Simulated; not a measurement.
**Cs2Cd6Pd (element-swapped structure): how the settings move a single-point run**

How sensitive is a single-point run of Cs2Cd6Pd (element-swapped structure) to its settings? A reference run comes first, then four runs with altered input.

Program: an electronic-structure code. Level of theory: reference: DFT PBE, plane waves, PAW, scalar-relativistic, no spin polarisation. These are calculated values, not measurements.

## Step 1: The structure to begin with

Symmetry: Fm-3m, No. 225, cubic system. The conventional cell has a = 10.017 Å, b = 10.017 Å, c = 10.017 Å, α = 90.00°, β = 90.00°, γ = 90.00°. Around Pd (site symmetry m-3m) lie 6 Cd at 2.38 Å. Cs (site symmetry -43m) has 12 Cd at 3.54 Å as nearest neighbours. Cd (site symmetry 4mm) has 1 Pd at 2.38 Å as nearest neighbours.

As a file:

```
Pd Cs Cd
1.0
     0.00000    5.00875    5.00875
     5.00875    0.00000    5.00875
     5.00875    5.00875    0.00000
Pd Cs Cd
1 2 6
Direct
  0.00000 0.00000 0.00000
  0.25000 0.25000 0.25000
  0.75000 0.75000 0.75000
  0.76201 0.23799 0.23799
  0.23799 0.76201 0.23799
  0.23799 0.76201 0.76201
  0.76201 0.23799 0.76201
  0.23799 0.23799 0.76201
  0.76201 0.76201 0.23799
```

## Step 2: Baseline

Input file input.yaml:

```yaml
crystal:
  lattice:
    - [0.0, 5.008745, 5.008745]
    - [5.008745, 0.0, 5.008745]
    - [5.008745, 5.008745, 0.0]
  atoms:
    - { symbol: Pd, position: [0.0, 0.0, 0.0] }
    - { symbol: Cs, position: [0.25, 0.25, 0.25] }
    - { symbol: Cs, position: [0.75, 0.75, 0.75] }
    - { symbol: Cd, position: [0.76201, 0.23799, 0.23799] }
    - { symbol: Cd, position: [0.23799, 0.76201, 0.23799] }
    - { symbol: Cd, position: [0.23799, 0.76201, 0.76201] }
    - { symbol: Cd, position: [0.76201, 0.23799, 0.76201] }
    - { symbol: Cd, position: [0.23799, 0.23799, 0.76201] }
    - { symbol: Cd, position: [0.76201, 0.76201, 0.23799] }
  symmetry: { tolerance: 0.0003 }
kpoints:
  mp_grid: { grid: [3, 3, 3], shift: [0, 0, 0] }
magnetization:
  spin_polarized: false
scf:
  occupations: { method: fermi_dirac }
hamiltonian:
  pseudopotentials: { kind: paw }
  xc: pbe
basis:
  ecutwfc: 420
output:
  forces: true
  stress: true
  eigenvalues: true
```

The run is started by

```bash
dft run input.yaml --threads 1 --pin off --max-ram 2560MiB --backend cpu --events-out ev --progress --plain --runs-dir out
```

What it wrote, shortened:

```text
Warning: RAYON_NUM_THREADS=1 ignored (pool sized by the plan → 1); use --threads N
[...]
Pseudopotentials: kind: paw
Pseudopotential: Pd, paw, valence charge 18, recommended cutoff 420 eV (normal), Pd.paw
Pseudopotential: Cs, paw, valence charge 9, recommended cutoff 420 eV (normal), Cs.paw
Pseudopotential: Cd, paw, valence charge 20, recommended cutoff 420 eV (normal), Cd.paw
Functional definition: PBE
[...]
Crystal: 9 atoms, lattice volume = 251.314 Å³
Basis set: ecut = 420 eV, 4957 PW (Γ), exchange–correlation on 96×96×96 points (8 copies of the dense FFT grid, shifted against one another)
Bands: 94, of which v1, the nominal top of the filled ones, is band 78 counted from 1 (77 counted from 0)
Symmetry: 48 space group operations
Space group: Fm-3m (ITA 225), of the structure as read, at distance tolerance 1.9e-3 Å
k-points: 4 of 27
[...]
SCF iter   1: F=—  HF=-67837.913332 eV  |F-HF|=—  |Δ(HF+E_count)|=         —  Δρ=2.53e-3  dr2=1.94e-2  ethr=1.77e-3  ⟨swp⟩=6.0  Hψ=1380  notcnv=0  defer=7
[...]
SCF iter   8: F=-67837.914651 eV  HF=-67837.914651 eV  |F-HF|=1.40e-9  |Δ(HF+E_count)|=   2.02e-8  Δρ=2.35e-6  dr2=1.89e-8  ethr=6.41e-11  ⟨swp⟩=10.2  Hψ=1644  notcnv=0
[...]
SCF converged after 8 iterations
Free energy (F): -67837.914651 eV
[...]
E sigma→0 (E₀):  -67837.836484 eV
Entropy (-TS):   -0.156332 eV (-17.370 meV/atom)
Fermi energy:    11.390508 eV
[...]
--- Forces (eV/Å), atoms counted from 1 ---
  atom   1  Pd     0.00000000     0.00000000     0.00000000
  atom   2  Cs     0.00000000     0.00000000    -0.00000000
  atom   3  Cs     0.00000000    -0.00000000    -0.00000000
  atom   4  Cd     3.49283825    -0.00000000    -0.00000000
  atom   5  Cd     0.00000000     3.49283825     0.00000000
  atom   6  Cd    -3.49283825     0.00000000     0.00000000
  atom   7  Cd    -0.00000000    -3.49283825     0.00000000
  atom   8  Cd    -0.00000000     0.00000000     3.49283825
[...]
--- Stress (GPa, compression-positive) ---
       13.262954       0.000000       0.000000
        0.000000      13.262954      -0.000000
        0.000000      -0.000000      13.262954
  P = ⅓ Tr σ = 13.2630 GPa (132.630 kbar)
--- Band table (eV) ---
[...]
```

Run time: 3.9 s. Hardware: 1 thread of Intel Xeon 6975P-C (Granite Rapids), shared host; peak memory 0.6 GiB.

## Step 3: Variant: mp_grid.grid [2, 2, 2], occupations.method tetrahedron, eigensolver.kind davidson, basis.precision f64

input.yaml, as its differences from that of step 2:

```diff
@@ -17,3 +17,3 @@
 kpoints:
-  mp_grid: { grid: [3, 3, 3], shift: [0, 0, 0] }
+  mp_grid: { grid: [2, 2, 2], shift: [0, 0, 0] }
 magnetization:
@@ -21,3 +21,4 @@
 scf:
-  occupations: { method: fermi_dirac }
+  occupations: { method: tetrahedron }
+  eigensolver: { kind: davidson }
 hamiltonian:
@@ -27,2 +28,3 @@
   ecutwfc: 420
+  precision: f64
 output:
```

The run is started by

```bash
dft run input.yaml --threads 1 --pin off --max-ram 2560MiB --backend cpu --events-out ev --progress --plain --runs-dir out
```

What it wrote, shortened:

```text
Warning: output.forces, output.stress, relax.cell or npt_langevin: where a Kohn–Sham band that disperses or a degenerate level is filled in part under the method tetrahedron, the forces or the stress that this run publishes need not agree with its energy (scf.occupations.method in the [...]
Warning: RAYON_NUM_THREADS=1 ignored (pool sized by the plan → 1); use --threads N
band count auto-derived: 99 (N_el = 156.0; filled up to band 78; 94 by the electrons, moments and atoms)
[...]
[... 5 set-up lines as earlier in the session ...]
[...]
davidson cushion auto → on  (no smearing: the cushion is to keep the highest requested band from converging to the state above it; pin scf.eigensolver.cushion to override)
Crystal: 9 atoms, lattice volume = 251.314 Å³
[...]
SCF converged after 9 iterations
Stability not checked: this state was not tested for a lower state beside it, because cold or Methfessel-Paxton smearing, or corrected tetrahedra, fill the levels in a way that the test cannot read (fill_not_monotonic; see scf.lower_state_search)
Free energy (F): -67838.490866 eV
[...]
E sigma→0 (E₀):  -67838.490866 eV
Entropy (-TS):   -0.033889 eV (-3.765 meV/atom)
Fermi energy:    10.926276 eV
[...]
--- Forces (eV/Å), atoms counted from 1 ---
  atom   1  Pd    -0.00000000     0.00000000     0.00000000
  atom   2  Cs     0.00000000     0.00000000    -0.00000000
  atom   3  Cs    -0.00000000     0.00000000     0.00000000
  atom   4  Cd     3.50568274    -0.00000000    -0.00000000
  atom   5  Cd     0.00000000     3.50568274    -0.00000000
  atom   6  Cd    -3.50568274     0.00000000    -0.00000000
  atom   7  Cd    -0.00000000    -3.50568274    -0.00000000
  atom   8  Cd    -0.00000000     0.00000000     3.50568274
[...]
--- Stress (GPa, compression-positive) ---
       13.009594      -0.000000       0.000000
       -0.000000      13.009594       0.000000
        0.000000       0.000000      13.009594
  P = ⅓ Tr σ = 13.0096 GPa (130.096 kbar)
--- Band table (eV) ---
[...]
```

Wall time 5.8 s (1 thread of Intel Xeon 6975P-C (Granite Rapids), shared host); peak memory 0.59 GiB.

Changing the k-point mesh, smearing, solver and arithmetic precision moves the energy by -72.7 meV/atom (σ→0 values). More than one kind of setting changed, and this run alone doesn't tell their shares apart. Cost: 9 SCF cycles against 8, 5.8 s against 3.9 s. The variant is not converged in its settings.

## Step 4: Changed: lower_state_search standard, dispersion d3bjatm

input.yaml, as its differences from that of step 2:

```diff
@@ -22,2 +22,3 @@
   occupations: { method: fermi_dirac }
+  lower_state_search: standard
 hamiltonian:
@@ -25,2 +26,3 @@
   xc: pbe
+  dispersion: d3bjatm
 basis:
```

The run is started by

```bash
dft run input.yaml --threads 1 --pin off --max-ram 2560MiB --backend cpu --events-out ev --progress --plain --runs-dir out
```

What it wrote:

```text
Warning: RAYON_NUM_THREADS=1 ignored (pool sized by the plan → 1); use --threads N
Engine: dft, x86_64-unknown-linux-gnu
[... 5 set-up lines as earlier in the session ...]
  parameter kappa = 0.804
  parameter beta = 0.06672455060314922
  exchange = pbe_x(kappa = kappa, mu = beta*pi^2/3)
  correlation = pbe_c(beta = beta)
Crystal: 9 atoms, lattice volume = 251.314 Å³
Basis set: ecut = 420 eV, 4957 PW (Γ), exchange–correlation on 96×96×96 points (8 copies of the dense FFT grid, shifted against one another)
Bands: 94, of which v1, the nominal top of the filled ones, is band 78 counted from 1 (77 counted from 0)
[... 2 set-up lines as earlier in the session ...]
k-points: 4 of 27
Non-local potential: Pd, projectors of the file, l = 0: 2, l = 1: 2, l = 2: 2, l = 3: 1
Non-local potential: Cs, projectors of the file, l = 0: 3, l = 1: 2, l = 2: 2, l = 3: 2
Non-local potential: Cd, projectors of the file, l = 0: 3, l = 1: 2, l = 2: 2, l = 3: 1
PAW form: soft (Blöchl's): semilocal exchange-correlation on the pseudo side does not see the compensation charge
PAW one-centre angular grid: Pd, 590 points (default); XC on 64 Gauss nodes
PAW one-centre angular grid: Cs, 194 points (default); XC on 64 Gauss nodes
PAW one-centre angular grid: Cd, 590 points (default); XC on 64 Gauss nodes
Initial density: superposition of atomic densities (neutral atoms: chi_scale 0, normalization atom), corrected by the library's trained network
Initial wavefunctions: pseudopotential atomic-orbital guess
Functional: x = pbe(κ = 0.804, μ = 0.2195149727645171), c = pbe(β = 0.06672455060314922)
SCF iter   1: F=—  HF=-67840.834155 eV  |F-HF|=—  |Δ(HF+E_count)|=         —  Δρ=2.53e-3  dr2=1.94e-2  ethr=1.77e-3  ⟨swp⟩=6.0  Hψ=1380  notcnv=0  defer=7
preconditioner: auto → Kerker (q_TF=auto, 2.520 Å⁻¹)  [metal: Δε(μ)=0.347 eV  Ē_g=11.361 eV  σ=0.100 eV  W_gap=0.48  n_scr=64 (ndim 8)  ℏωp=23.4 eV  f_vac=0.002  D(μ)=4.91/eV (n_scr^D=26)]
SCF iter   2: F=—  HF=-67840.836457 eV  |F-HF|=—  |Δ(HF+E_count)|=   2.30e-3  Δρ=1.14e-3  dr2=6.46e-3  ethr=1.25e-5  ⟨swp⟩=2.8  Hψ=666  notcnv=0  defer=7
SCF iter   3: F=—  HF=-67840.835975 eV  |F-HF|=—  |Δ(HF+E_count)|=   4.82e-4  Δρ=6.31e-4  dr2=2.33e-3  ethr=4.14e-6  ⟨swp⟩=2.0  Hψ=374  notcnv=0  defer=7
SCF iter   4: F=—  HF=-67840.835696 eV  |F-HF|=—  |Δ(HF+E_count)|=   2.80e-4  Δρ=1.92e-4  dr2=2.57e-4  ethr=1.50e-6  ⟨swp⟩=2.5  Hψ=562  notcnv=0  defer=7
SCF iter   5: F=—  HF=-67840.835698 eV  |F-HF|=—  |Δ(HF+E_count)|=   2.52e-6  Δρ=6.93e-5  dr2=1.32e-5  ethr=1.65e-7  ⟨swp⟩=2.2  Hψ=484  notcnv=0  defer=7
SCF iter   6: F=—  HF=-67840.835474 eV  |F-HF|=—  |Δ(HF+E_count)|=   2.24e-4  Δρ=2.77e-5  dr2=1.74e-6  ethr=8.43e-9  ⟨swp⟩=2.0  Hψ=563  notcnv=0  defer=7
SCF iter   7: F=—  HF=-67840.835474 eV  |F-HF|=—  |Δ(HF+E_count)|=   7.55e-8  Δρ=1.07e-5  dr2=2.72e-7  ethr=1.11e-9  ⟨swp⟩=2.0  Hψ=652  notcnv=0  defer=7
SCF iter   8: F=-67840.835474 eV  HF=-67840.835474 eV  |F-HF|=1.41e-9  |Δ(HF+E_count)|=   2.02e-8  Δρ=2.35e-6  dr2=1.89e-8  ethr=6.41e-11  ⟨swp⟩=10.2  Hψ=1644  notcnv=0
SCF 1 converged in 8 iterations: F = -67840.835474 eV  dr2 = 1.89e-8
SCF converged after 8 iterations
Free energy (F): -67840.835474 eV
Harris-Foulkes:  -67840.835474 eV  (|F-HF|=1.41e-9)
Internal energy: -67840.679142 eV  (E = F + TS)
E sigma→0 (E₀):  -67840.757308 eV
Entropy (-TS):   -0.156332 eV (-17.370 meV/atom)
Fermi energy:    11.390508 eV
--- Per-component energies (eV) ---
  E_band       = -3079.432978
  E_kinetic    = 3855.144167
  E_local      = -27551.131925  (includes V_loc(G=0)·N_el)
  E_nonlocal   = 469.761863
  E_hartree    = 12781.122477
  E_xc         = -1587.488154
  E_vxc        = -1807.481394  (∫ρ·V_xc dr)
  E_paw        = -38379.818118  (= ΣΔE_a)
  E_vpaw       = -3607.961889  (= ΣTr[D̂ρ^β])
  E_aug_tail   = 0.000266  (compensation charges beyond the density's cutoff)
  E_ewald      = -17425.348893
  E_disp       = -2.920823  (pairwise vdW)
  E_smearing   = -0.156332  (= −TS)
  E_closure    = -0.000000  (closes the sum)
  Σ components = -67840.835474   (vs F -67840.835474, Δ=0.00e0)
--- Forces (eV/Å), atoms counted from 1 ---
  atom   1  Pd     0.00000000     0.00000000     0.00000000
  atom   2  Cs    -0.00000000     0.00000000    -0.00000000
  atom   3  Cs    -0.00000000    -0.00000000    -0.00000000
  atom   4  Cd     3.50711318    -0.00000000     0.00000000
  atom   5  Cd     0.00000000     3.50711318    -0.00000000
  atom   6  Cd    -3.50711318     0.00000000     0.00000000
  atom   7  Cd    -0.00000000    -3.50711318     0.00000000
  atom   8  Cd    -0.00000000    -0.00000000     3.50711318
  atom   9  Cd     0.00000000     0.00000000    -3.50711318
  max |Σ_I F_I| component: 4.44e-16 eV/Å
--- Stress (GPa, compression-positive) ---
       11.554758      -0.000000       0.000000
       -0.000000      11.554758      -0.000000
        0.000000      -0.000000      11.554758
  P = ⅓ Tr σ = 11.5548 GPa (115.548 kbar)
--- Band table (eV) ---
  k-point 0: bands = ["-91.6885", "-91.6881", "-91.6881", "-91.6881", "-91.6880", "-91.6880", "-74.0225", "-52.7596", "-52.7596", "-52.7596", "-52.7581", "-52.7581", "-52.7581", "-52.7571", "-52.7571", "-52.7571", "-52.7552", "-52.7552", "-52.7552", "-52.7318", "-52.7311", "-52.7311", "-52.7311", "-52.7269", "-52.7269", "-39.8405", "-39.8405", "-39.8405", "-11.1783", "-11.1481", "1.6010", "1.6010", "1.6010", "1.7758", "1.8144", "1.8144", "1.8144", "1.8291", "1.8291", "1.8291", "1.9215", "1.9215", "2.1171", "2.1171", "2.1171", "2.1932", "2.1932", "2.2045", "2.2465", "2.2465", "2.2465", "2.3927", "2.3927", "2.3927", "2.4013", "2.4013", "2.4013", "2.4670", "2.4670", "2.6500", "2.6644", "2.6644", "2.6644", "2.7248", "2.7248", "2.7248", "4.5046", "7.0320", "7.0320", "7.6195", "7.6195", "7.6195", "8.1348", "8.1348", "8.1348", "9.0631", "11.0567", "11.0567", "11.6995", "11.6995", "11.6995", "12.4268", "12.4268", "12.4268", "15.5165", "15.5165", "15.5165", "16.0257", "16.0257", "16.0257", "16.3585", "16.8285", "16.8285", "16.8682"]
  k-point 1: bands = ["-91.6884", "-91.6882", "-91.6881", "-91.6881", "-91.6880", "-91.6880", "-74.0225", "-52.7594", "-52.7593", "-52.7593", "-52.7583", "-52.7580", "-52.7580", "-52.7572", "-52.7572", "-52.7569", "-52.7555", "-52.7555", "-52.7554", "-52.7319", "-52.7310", "-52.7308", "-52.7308", "-52.7271", "-52.7271", "-39.8405", "-39.8405", "-39.8405", "-11.1691", "-11.1540", "1.3398", "1.3932", "1.5305", "1.5305", "1.6110", "1.6110", "1.8168", "1.8977", "1.8977", "1.9110", "1.9110", "1.9595", "2.1075", "2.1812", "2.1812", "2.2516", "2.2516", "2.2918", "2.2918", "2.3024", "2.3274", "2.4147", "2.4147", "2.4913", "2.4913", "2.5116", "2.5116", "2.5302", "2.5816", "2.5918", "2.6374", "2.6374", "2.6690", "2.6698", "2.6698", "2.6968", "5.1878", "7.0134", "7.0134", "7.0600", "7.5609", "7.6431", "7.6431", "8.4251", "8.4251", "10.2105", "10.2105", "10.3606", "10.7353", "12.3597", "12.3597", "12.3741", "12.8667", "12.8667", "13.9684", "13.9684", "15.7946", "16.1383", "16.4140", "16.4140", "16.5308", "16.6189", "16.6189", "17.2865"]
  k-point 2: bands = ["-91.6884", "-91.6881", "-91.6881", "-91.6881", "-91.6880", "-91.6880", "-74.0225", "-52.7596", "-52.7591", "-52.7591", "-52.7580", "-52.7580", "-52.7580", "-52.7572", "-52.7572", "-52.7571", "-52.7558", "-52.7558", "-52.7552", "-52.7316", "-52.7311", "-52.7311", "-52.7307", "-52.7276", "-52.7269", "-39.8405", "-39.8405", "-39.8405", "-11.1685", "-11.1535", "1.3205", "1.4103", "1.4203", "1.4203", "1.5310", "1.5310", "1.8251", "1.8530", "1.8878", "1.9228", "2.0057", "2.0057", "2.1665", "2.1665", "2.1900", "2.2750", "2.2750", "2.2838", "2.3228", "2.3291", "2.3649", "2.3655", "2.3834", "2.4492", "2.4492", "2.4727", "2.5705", "2.5705", "2.5732", "2.5884", "2.6730", "2.6730", "2.6990", "2.6990", "2.7249", "2.7928", "5.3496", "6.7668", "7.0798", "7.1967", "7.5132", "7.6666", "7.6666", "8.3777", "8.3777", "8.7726", "10.9660", "11.4678", "11.5903", "11.5903", "11.8451", "12.7621", "12.7621", "13.0183", "13.7325", "14.6614", "14.6614", "15.9363", "15.9363", "16.0510", "16.2680", "16.5907", "16.7738", "16.8300"]
  k-point 3: bands = ["-91.6884", "-91.6881", "-91.6881", "-91.6881", "-91.6880", "-91.6880", "-74.0225", "-52.7594", "-52.7591", "-52.7591", "-52.7581", "-52.7579", "-52.7578", "-52.7573", "-52.7572", "-52.7570", "-52.7558", "-52.7557", "-52.7555", "-52.7315", "-52.7312", "-52.7309", "-52.7308", "-52.7275", "-52.7271", "-39.8405", "-39.8405", "-39.8405", "-11.1604", "-11.1604", "1.2817", "1.3216", "1.3890", "1.4273", "1.4500", "1.5031", "1.8585", "1.8714", "1.9060", "1.9421", "1.9684", "1.9825", "2.1526", "2.2059", "2.2291", "2.2578", "2.2849", "2.2923", "2.3127", "2.3600", "2.3677", "2.4246", "2.4395", "2.4524", "2.4751", "2.5260", "2.5425", "2.5434", "2.5547", "2.6022", "2.6134", "2.6607", "2.6805", "2.7181", "2.7388", "2.8386", "5.6596", "6.8863", "7.0396", "7.2625", "7.2835", "7.6701", "7.7085", "7.8211", "8.5410", "8.9753", "10.3027", "11.3940", "11.6652", "12.0315", "12.1796", "12.6835", "13.2230", "13.3247", "14.0257", "14.2742", "14.8157", "15.1750", "15.3238", "15.5934", "15.7140", "15.8858", "16.7820", "16.7965"]
```

Run time: 4.3 s. Hardware: 1 thread of Intel Xeon 6975P-C (Granite Rapids), shared host; peak memory 0.6 GiB.

The energy moves by -324.5 meV/atom, nearly all of it the dispersion term itself (-324.5 meV/atom); that offset belongs to the model and is no gain or loss of stability; the pressure goes from 13.3 to 11.6 GPa.

## Step 5: Variant: dr2_threshold 1.0e-05, xc_grid 1

input.yaml, as its differences from that of step 2:

```diff
@@ -22,2 +22,3 @@
   occupations: { method: fermi_dirac }
+  convergence: { dr2_threshold: 1.0e-05 }
 hamiltonian:
@@ -27,2 +28,3 @@
   ecutwfc: 420
+  xc_grid: 1
 output:
```

The run is started by

```bash
dft run input.yaml --threads 1 --pin off --max-ram 2560MiB --backend cpu --events-out ev --progress --plain --runs-dir out
```

What it wrote, shortened:

```text
Warning: scf.convergence.dr2_threshold = 1e-5 eV is looser than this run's default, which is 1e-7 eV or tighter. The error in the forces grows as the threshold's square root, so leave the key out unless less accurate forces are enough
Warning: output.stress: scf.convergence.dr2_threshold = 1e-5 eV is looser than the 9e-10 eV advised for a printed stress (1e-10 eV for each atom of the cell: 9). What an SCF threshold leaves in a stress goes as its square root, and in the free energy as the threshold itself, and one [...]
Warning: RAYON_NUM_THREADS=1 ignored (pool sized by the plan → 1); use --threads N
[...]
[... 5 set-up lines as earlier in the session ...]
[...]
Crystal: 9 atoms, lattice volume = 251.314 Å³
Basis set: ecut = 420 eV, 4957 PW (Γ)
Bands: 94, of which v1, the nominal top of the filled ones, is band 78 counted from 1 (77 counted from 0)
[... 2 set-up lines as earlier in the session ...]
k-points: 4 of 27
[...]
SCF iter   1: F=—  HF=-67837.913314 eV  |F-HF|=—  |Δ(HF+E_count)|=         —  Δρ=2.53e-3  dr2=1.94e-2  ethr=1.77e-3  ⟨swp⟩=6.0  Hψ=1380  notcnv=0  defer=7
[...]
SCF iter   6: F=-67837.914633 eV  HF=-67837.914634 eV  |F-HF|=7.06e-7  |Δ(HF+E_count)|=   9.64e-7  Δρ=2.72e-5  dr2=1.71e-6  ethr=6.41e-9  ⟨swp⟩=10.2  Hψ=1678  notcnv=0
[...]
SCF converged after 6 iterations
Free energy (F): -67837.914633 eV
[...]
E sigma→0 (E₀):  -67837.836468 eV
Entropy (-TS):   -0.156331 eV (-17.370 meV/atom)
Fermi energy:    11.390493 eV
[...]
--- Forces (eV/Å), atoms counted from 1 ---
  atom   1  Pd     0.00000000    -0.00000000     0.00000000
  atom   2  Cs    -0.00000000    -0.00000000    -0.00000000
  atom   3  Cs     0.00000000     0.00000000     0.00000000
  atom   4  Cd     3.49280554    -0.00000000     0.00000000
  atom   5  Cd     0.00000000     3.49280554     0.00000000
  atom   6  Cd    -3.49280554     0.00000000    -0.00000000
  atom   7  Cd    -0.00000000    -3.49280554    -0.00000000
  atom   8  Cd    -0.00000000     0.00000000     3.49280554
[...]
--- Stress (GPa, compression-positive) ---
       13.263325       0.000000      -0.000000
        0.000000      13.263325      -0.000000
       -0.000000       0.000000      13.263325
  P = ⅓ Tr σ = 13.2633 GPa (132.633 kbar)
--- Band table (eV) ---
[...]
```

Run time: 4.8 s. Hardware: 1 thread of Intel Xeon 6975P-C (Granite Rapids), shared host; peak memory 0.58 GiB.

Changing the convergence setting and numerical grids hardly moves the energy: 0.0 meV/atom.

## Step 6: Changed: symmetry.detect false, scf.algorithm direct_min, tolerance left out

input.yaml, as its differences from that of step 2:

```diff
@@ -15,3 +15,3 @@
     - { symbol: Cd, position: [0.76201, 0.76201, 0.23799] }
-  symmetry: { tolerance: 0.0003 }
+  symmetry: { detect: false }
 kpoints:
@@ -22,2 +22,3 @@
   occupations: { method: fermi_dirac }
+  algorithm: direct_min
 hamiltonian:
```

The run is started by

```bash
dft run input.yaml --threads 1 --pin off --max-ram 2560MiB --backend cpu --events-out ev --progress --plain --runs-dir out
```

What it wrote, shortened:

```text
Warning: RAYON_NUM_THREADS=1 ignored (pool sized by the plan → 1); use --threads N
[...]
[... 5 set-up lines as earlier in the session ...]
[...]
Crystal: 9 atoms, lattice volume = 251.314 Å³
Basis set: ecut = 420 eV, 4957 PW (Γ), exchange–correlation on 96×96×96 points (8 copies of the dense FFT grid, shifted against one another)
Bands: 94, of which v1, the nominal top of the filled ones, is band 78 counted from 1 (77 counted from 0)
Symmetry: 1 space group operations
k-points: 14 of 27 (time reversal used)
[...]
Free energy (F): -67837.914651 eV
[...]
E sigma→0 (E₀):  -67837.836484 eV
Entropy (-TS):   -0.156332 eV (-17.370 meV/atom)
Fermi energy:    11.390520 eV
[...]
--- Forces (eV/Å), atoms counted from 1 ---
  atom   1  Pd    -0.00000040    -0.00000156    -0.00000106
  atom   2  Cs    -0.00000017    -0.00000018     0.00000033
  atom   3  Cs     0.00000007     0.00000000    -0.00000014
  atom   4  Cd     3.49284587     0.00000008    -0.00000041
  atom   5  Cd     0.00000021     3.49284583     0.00000018
  atom   6  Cd    -3.49284606    -0.00000040     0.00000034
  atom   7  Cd    -0.00000024    -3.49284631     0.00000007
  atom   8  Cd    -0.00000000    -0.00000028     3.49284632
[...]
--- Stress (GPa, compression-positive) ---
       13.262936       0.000000       0.000000
        0.000000      13.262936       0.000000
        0.000000       0.000000      13.262935
  P = ⅓ Tr σ = 13.2629 GPa (132.629 kbar)
--- Band table (eV; the first three rows and the last of 14) ---
[...]
```

Wall time 72 s (1 thread of Intel Xeon 6975P-C (Granite Rapids), shared host); peak memory 1.1 GiB.

With the changed use of symmetry and solver the energy agrees within 0.5 meV/atom. 

(Part 1 of 2 ends here.)
